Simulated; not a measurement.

How does AcAs (CuPt type) push back when it is distorted? Each run changes the relaxed cell in one way. This structure was made by substitution into a known type, so it needn't be the compound's stable form.

Program: an electronic-structure code. Level of theory: DFT r²SCAN, scalar-relativistic, plane waves, PAW. These are calculated values, not measurements.

## (1) Starting point

Symmetry: Fm-3m, No. 225, cubic system. The conventional cell has a = 6.441 Å, b = 6.441 Å, c = 6.441 Å, α = 90.00°, β = 90.00°, γ = 90.00°. Ac (site symmetry m-3m) is surrounded by 6 As at 3.22 Å. As (site symmetry m-3m) has 6 Ac at 3.22 Å as nearest neighbours.

As a file:

```
CELL_PARAMETERS angstrom
2.27668 1.31444 3.72029
-2.27668 1.31444 3.72029
0.00000 -2.62889 3.72029
ATOMIC_POSITIONS crystal
Ac 0.50000 0.50000 0.50000
As 0.00000 0.00000 0.00000
```

This cell comes from an earlier session at r²SCAN: 33.400 Å³/atom at 0.05 GPa, on a 10×10×10 mesh.

The changes: atom 1 (Ac) moved 0.05 Å along z; strain e5 = -0.02, atoms carried along; all atoms moved at random (σ = 0.15 Å), cell strained at random (1 %).

## (2) Atom 1 (Ac) moved 0.05 Å along z

input.yaml reads:

```yaml
crystal:
  lattice:
    - [2.2766835274, 1.3144438474, 3.720290984]
    - [-2.2766835274, 1.3144438474, 3.720290984]
    - [0.0, -2.6288876948, 3.720290984]
  atoms:
    - { symbol: Ac, position: [0.5044799363, 0.5044799363, 0.5044799363] }
    - { symbol: As, position: [0.0, 0.0, 0.0] }
basis:
  ecutwfc: 600
  ecutrho_ratio: 5
kpoints:
  mp_grid: { grid: [10, 10, 10] }
hamiltonian:
  xc: r2scan
scf:
  occupations: { method: gaussian, width: 0.05 }
output:
  forces: true
  stress: true
  eigenvalues: true
```

The log of the run, shortened:

```text
Warning: RAYON_NUM_THREADS=2 ignored (pool sized by the plan → 2); use --threads N
[...]
Pseudopotentials: kind: paw
Pseudopotential: Ac, paw, valence charge 21, recommended cutoff 590 eV (normal), Ac.paw
Pseudopotential: As, paw, valence charge 15, recommended cutoff 500 eV (meta_gga), As.paw
Functional definition: r2SCAN
[...]
Crystal: 2 atoms, lattice volume = 66.799 Å³
Basis set: ecut = 600 eV, 2229 PW (Γ), exchange–correlation on 180×180×180 points (64 copies of the dense FFT grid, shifted against one another)
Bands: 22, of which v1, the nominal top of the filled ones, is band 18 counted from 1 (17 counted from 0)
Symmetry: 6 space group operations
Space group: R3m (ITA 160), of the structure as read, at distance tolerance 4.1e-5 Å
k-points: 116 of 1000 (time reversal used)
[...]
SCF iter   1: F=—  HF=-20910.990215 eV  |F-HF|=—  |Δ(HF+E_count)|=         —  Δρ=3.93e-2  dr2=1.30e0  dr2_τ=5.30e-3  ethr=3.10e-3  ⟨swp⟩=9.9  Hψ=16078  notcnv=0
[...]
SCF iter   8: F=-20910.860000 eV  HF=-20910.860000 eV  |F-HF|=8.07e-9  |Δ(HF+E_count)|=   1.53e-7  Δρ=7.92e-6  dr2=3.15e-8  dr2_τ=2.74e-9  ethr=2.78e-10  ⟨swp⟩=9.1  Hψ=15509  notcnv=0
[...]
SCF converged after 8 iterations
Free energy (F): -20910.860000 eV
[...]
E sigma→0 (E₀):  -20910.860000 eV
Fermi energy:    10.940626 eV
[...]
--- Forces (eV/Å), atoms counted from 1 ---
  atom   1  Ac     0.00000000    -0.00000000    -0.11495416
  atom   2  As    -0.00000000     0.00000000     0.11505491
[...]
--- Stress (GPa, compression-positive) ---
        0.095618      -0.000000       0.000000
       -0.000000       0.095618      -0.000000
        0.000000      -0.000000       0.018910
  P = ⅓ Tr σ = 0.0700 GPa (0.700 kbar)
--- Band table (eV; the first three rows and the last of 116) ---
  k-point 0: bands = ["-64.5646", "-64.5645", "-64.5645", "-64.5477", "-64.5477", "-24.7989", "-23.6325", "-23.6325", "-23.6225", "-23.6222", "-23.6222", "-3.9834", "-3.9826", "-3.9826", "0.6358", "10.7461", "10.7519", "10.7519", "12.9768", "12.9768", "12.9816", "13.6932"]
[...]
```

Wall time 33 s (2 threads of an Arm CPU, shared host); peak memory 0.88 GiB.

In short: volume 33.400 Å³/atom, pressure 0.07 GPa, mesh gap 0.38 eV.

Forces on the atoms, as numbers:

| atom | x (eV/Å) | y (eV/Å) | z (eV/Å) |
| --- | --- | --- | --- |
| Ac1 | 0.000 | 0.000 | -0.115 |
| As2 | 0.000 | 0.000 | 0.115 |

## (3) Strain e5 = -0.02, atoms carried along

input.yaml reads:

```yaml
crystal:
  lattice:
    - [2.2394806176, 1.3144438474, 3.6975241487]
    - [-2.3138864372, 1.3144438474, 3.7430578193]
    - [-0.0372029098, -2.6288876948, 3.720290984]
  atoms:
    - { symbol: Ac, position: [0.5, 0.5, 0.5] }
    - { symbol: As, position: [0.0, 0.0, 0.0] }
basis:
  ecutwfc: 600
  ecutrho_ratio: 5
kpoints:
  mp_grid: { grid: [10, 10, 10] }
hamiltonian:
  xc: r2scan
scf:
  occupations: { method: gaussian, width: 0.05 }
output:
  forces: true
  stress: true
  eigenvalues: true
```

The log of the run, shortened:

```text
Warning: RAYON_NUM_THREADS=2 ignored (pool sized by the plan → 2); use --threads N
[...]
[... 4 set-up lines as earlier in the session ...]
[...]
Crystal: 2 atoms, lattice volume = 66.793 Å³
Basis set: ecut = 600 eV, 2211 PW (Γ), exchange–correlation on 180×180×180 points (64 copies of the dense FFT grid, shifted against one another)
Bands: 22, of which v1, the nominal top of the filled ones, is band 18 counted from 1 (17 counted from 0)
Symmetry: 2 space group operations
Space group: P-1 (ITA 2), of the structure as read, at distance tolerance 4.1e-5 Å
k-points: 504 of 1000
[...]
SCF iter   1: F=—  HF=-20910.988702 eV  |F-HF|=—  |Δ(HF+E_count)|=         —  Δρ=3.93e-2  dr2=1.30e0  dr2_τ=5.29e-3  ethr=3.10e-3  ⟨swp⟩=9.9  Hψ=70487  notcnv=0
[...]
SCF iter   9: F=-20910.858523 eV  HF=-20910.858523 eV  |F-HF|=1.66e-9  |Δ(HF+E_count)|=   2.10e-8  Δρ=2.83e-6  dr2=5.89e-9  dr2_τ=1.23e-10  ethr=2.78e-10  ⟨swp⟩=8.9  Hψ=59040  notcnv=0
[...]
SCF converged after 9 iterations
Free energy (F): -20910.858523 eV
[...]
E sigma→0 (E₀):  -20910.858523 eV
Entropy (-TS):   -0.000000 eV (-0.000 meV/atom)
Fermi energy:    10.946677 eV
[...]
--- Forces (eV/Å), atoms counted from 1 ---
  atom   1  Ac     0.00000000     0.00000000     0.00000000
  atom   2  As     0.00000000     0.00000000     0.00000000
[...]
--- Stress (GPa, compression-positive) ---
        0.107907      -0.297595       1.037733
       -0.297595       0.079390      -0.022291
        1.037733      -0.022291       0.063689
  P = ⅓ Tr σ = 0.0837 GPa (0.837 kbar)
--- Band table (eV; the first three rows and the last of 504) ---
  k-point 0: bands = ["-64.5651", "-64.5626", "-64.5602", "-64.5489", "-64.5427", "-24.7973", "-23.6306", "-23.6272", "-23.6205", "-23.6187", "-23.6168", "-3.9829", "-3.9813", "-3.9788", "0.6369", "10.7203", "10.7607", "10.8005", "12.8916", "12.9751", "13.0509", "13.6494"]
[...]
```

Wall time 80 s (2 threads of an Arm CPU, shared host); peak memory 1.6 GiB.

This gives: volume 33.396 Å³/atom, pressure 0.08 GPa, gap on the mesh 0.30 eV.

## (4) All atoms moved at random (σ = 0.15 Å), cell strained at random (1 %)

input.yaml reads:

```yaml
crystal:
  lattice:
    - [2.2681904144, 1.2911808517, 3.6657542242]
    - [-2.2705446637, 1.3015670401, 3.6635253176]
    - [0.0078175784, -2.7148450021, 3.7077788146]
  atoms:
    - { symbol: Ac, position: [0.4930732253, 0.4959384683, 0.4375556243] }
    - { symbol: As, position: [0.0069267747, 0.0040615317, 0.0624443757] }
basis:
  ecutwfc: 600
  ecutrho_ratio: 5
kpoints:
  mp_grid: { grid: [10, 10, 10] }
hamiltonian:
  xc: r2scan
scf:
  occupations: { method: gaussian, width: 0.05 }
output:
  forces: true
  stress: true
  eigenvalues: true
```

The log of the run, shortened:

```text
Warning: RAYON_NUM_THREADS=2 ignored (pool sized by the plan → 2); use --threads N
[...]
[... 4 set-up lines as earlier in the session ...]
[...]
Crystal: 2 atoms, lattice volume = 66.971 Å³
Basis set: ecut = 600 eV, 2211 PW (Γ), exchange–correlation on 180×180×180 points (64 copies of the dense FFT grid, shifted against one another)
Bands: 22, of which v1, the nominal top of the filled ones, is band 18 counted from 1 (17 counted from 0)
Symmetry: 1 space group operations
Space group: P1 (ITA 1), of the structure as read, at distance tolerance 4.1e-5 Å
k-points: 504 of 1000 (time reversal used)
[...]
SCF iter   1: F=—  HF=-20910.422346 eV  |F-HF|=—  |Δ(HF+E_count)|=         —  Δρ=4.15e-2  dr2=1.48e0  dr2_τ=1.07e-2  ethr=3.10e-3  ⟨swp⟩=10.6  Hψ=73156  notcnv=0
[...]
SCF iter   8: F=-20910.216654 eV  HF=-20910.216654 eV  |F-HF|=7.42e-10  |Δ(HF+E_count)|=   2.66e-8  Δρ=3.58e-6  dr2=5.35e-9  dr2_τ=2.59e-10  ethr=2.78e-10  ⟨swp⟩=9.4  Hψ=67631  notcnv=0
[...]
SCF converged after 8 iterations
Free energy (F): -20910.216654 eV
[...]
E sigma→0 (E₀):  -20910.216654 eV
Fermi energy:    11.278546 eV
[...]
--- Forces (eV/Å), atoms counted from 1 ---
  atom   1  Ac     0.06753423    -1.39384232     1.99179556
  atom   2  As    -0.06753548     1.39383905    -1.99176621
[...]
--- Stress (GPa, compression-positive) ---
       12.210830      -0.104530       0.230568
       -0.104530       0.301777      -3.135834
        0.230568      -3.135834       2.781401
  P = ⅓ Tr σ = 5.0980 GPa (50.980 kbar)
--- Band table (eV; the first three rows and the last of 504) ---
  k-point 0: bands = ["-64.4588", "-64.4508", "-64.4448", "-64.4298", "-64.4258", "-24.7464", "-23.7537", "-23.7524", "-23.7469", "-23.7371", "-23.7365", "-4.1101", "-4.0765", "-3.9568", "0.6218", "9.7638", "9.9925", "10.1299", "12.8739", "13.2559", "13.7055", "14.0720"]
[...]
```

Wall time 2.3 min (2 threads of an Arm CPU, shared host); peak memory 1.5 GiB.

Read off: volume 33.486 Å³/atom, pressure 5.10 GPa, gap on the mesh 1.59 eV.

Forces on the atoms, as numbers:

```csv
atom,x (eV/Å),y (eV/Å),z (eV/Å)
Ac1,0.068,-1.394,1.992
As2,-0.068,1.394,-1.992
```

## (5) The distortions side by side

| change | change of free energy (meV/atom) | largest force (eV/Å) | largest change of stress (GPa) |
| --- | --- | --- | --- |
| atom 1 (Ac) moved 0.05 Å along z | 1.43 | 0.115 | 0.03 |
| strain e5 = -0.02, atoms carried along | 2.16 | 0.000 | 1.04 |
| all atoms moved at random (σ = 0.15 Å), cell strained at random (1 %) | 323.10 | 2.432 | 12.15 |

Moving atom 1 by 0.05 Å meets a restoring force of 0.115 eV/Å along the move, a force constant of about 2.3 eV/Å². The strain e5 = -0.02 changes that stress component by +1.04 GPa (compression positive), a ratio of 52 GPa; that is a secant over a finite strain with the atoms carried along, not the elastic constant. No change lowers the energy by more than 0.5 meV/atom; other distortions weren't tried. Spin–orbit coupling is left out, though the cell holds Ac; in elements this heavy it can shift levels and gaps by tenths of an eV.
